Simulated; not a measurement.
# Cd2HgO3: the cost of one run

Computed with an electronic-structure code (DFT PBE, scalar-relativistic, plane waves, PAW, unless a step's input says otherwise).

1 further run of the same task is left out (set aside as unsound or not needed).

### 1 The system as given

Symmetry: C2, No. 5, monoclinic system. Conventional cell: a = 6.308 Å, b = 3.642 Å, c = 8.901 Å, α = 90.00°, β = 90.00°, γ = 90.00°. Cd (site symmetry 1) is surrounded by 2 O at 2.07 Å. Around Hg (site symmetry 2) lie 2 O at 2.07 Å. Around O (site symmetry 1) lie 1 Cd at 2.07 Å and 1 Hg at 2.07 Å. O (site symmetry 2) has 2 Cd at 2.07 Å as nearest neighbours.

Coordinates:

```cif
data_structure
_symmetry_space_group_name_H-M 'C2'
_symmetry_Int_Tables_number 5
_cell_length_a 6.3075
_cell_length_b 3.6417
_cell_length_c 8.9006
_cell_angle_alpha 90.000
_cell_angle_beta 90.000
_cell_angle_gamma 90.000
_cell_volume 204.45
loop_
_atom_site_label
_atom_site_type_symbol
_atom_site_symmetry_multiplicity
_atom_site_Wyckoff_symbol
_atom_site_fract_x
_atom_site_fract_y
_atom_site_fract_z
_atom_site_occupancy
Cd1 Cd 4 c 0.12014 0.87986 0.16667 1
Hg1 Hg 2 b 0.50000 0.74027 0.50000 1
O1 O 4 c 0.27030 0.72970 0.66667 1
O2 O 2 a 0.50000 0.04061 0.00000 1
```

The start is an ordering of an alloy on its end members' structure types: elements ordered on the sites of the HgO type, Cd/Hg on Hg (C2, No. 5).

### 2 A first look at the guess

Contents of input.yaml:

```yaml
crystal:
  lattice:
    - [3.15377047, -1.82083023, 0.0]
    - [3.15377047, 1.82083023, 0.0]
    - [0.0, 0.0, 8.90056169]
  atoms:
    - { symbol: Cd, position: [0.24027229, 0.0, 0.16666667] }
    - { symbol: Cd, position: [0.0, 0.75972771, 0.83333333] }
    - { symbol: Hg, position: [0.75972771, 0.24027229, 0.5] }
    - { symbol: O, position: [0.54060643, 0.0, 0.66666667] }
    - { symbol: O, position: [0.0, 0.45939357, 0.33333333] }
    - { symbol: O, position: [0.45939357, 0.54060643, 0.0] }
basis:
  ecutwfc: 420
kpoints:
  mp_grid: { grid: [6, 6, 2] }
hamiltonian:
  xc: pbe
scf:
  occupations: { method: gaussian, width: 0.1 }
  lower_state_search: "off"
output:
  forces: true
  stress: true
  eigenvalues: true
```

Started as:

```
$ dft run input.yaml --threads 1 --pin off --max-ram 2560MiB --backend cpu --events-out ev --progress --plain --runs-dir out
```

**Question.** How long does this run take on 1 thread of Intel Xeon at 2.50GHz (Skylake/Cascade Lake), shared host, and how much memory does it need?

About 22 s, with a peak of 0.4 GiB.
